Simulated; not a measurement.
This script drives the DFT code, driven from Python.

Input file `ch4albro.xyz`:
```text
8

C     0.10250    1.21160   -0.06380
Al   -0.32590   -0.70050   -0.12750
O     0.09180   -1.75350    1.29030
Br   -1.26440   -1.64840   -2.04660
H    -0.89450    1.81110   -0.20150
H     0.52960    1.53180    0.89100
H     0.76470    1.52450   -0.90370
H     1.08850   -2.03370    1.10610
```

`ip_ch4albro.py`:
```python
"""Vertical ionisation energy of CH4AlBrO."""

import dft


def single_point(molecule, charge=0, unpaired=0):
    calc = (
        molecule.calculation()
        .basis(gaussian="cc-pVDZ")
        .functional("r2scan")
    )
    if charge:
        calc = calc.charge(charge)
    if unpaired:
        calc = calc.spin("collinear", total=unpaired)
    return calc.run(threads=1).report["free_energy_ev"]

mol = dft.Crystal.molecule_from_extxyz("ch4albro.xyz")

# total-energy differences at one geometry
parent = single_point(mol, 0, 0)
cation = single_point(mol, 1, 1)
print(f"E(N)   = {parent:.5f} eV")
print(f"E(N-1) = {cation:.5f} eV  (1 unpaired)")
print(f"vertical ionisation energy {cation - parent:.3f} eV")
```

It is started by `python ip_ch4albro.py`. Estimate its wall time and peak memory on 1 thread of Arm Neoverse V1 (shared host).

It took about 68 s, with a peak of 0.34 GiB, for 2 runs of the engine.

Output of `python ip_ch4albro.py`:
```text
E(N)   = -79792.08830 eV
E(N-1) = -79782.09877 eV  (1 unpaired)
vertical ionisation energy 9.990 eV
```

At this unrelaxed geometry removing an electron costs 9.99 eV.

Total energies depend on the basis set; only differences at equal settings carry meaning. The geometry is a force-field or estimated start, not a minimum of this method, and the basis set is short of its limit. All parts are taken at fixed geometry, without zero-point energy. At an unrelaxed start these energies can be a whole eV from those at the minimum, and a small affinity can change sign.
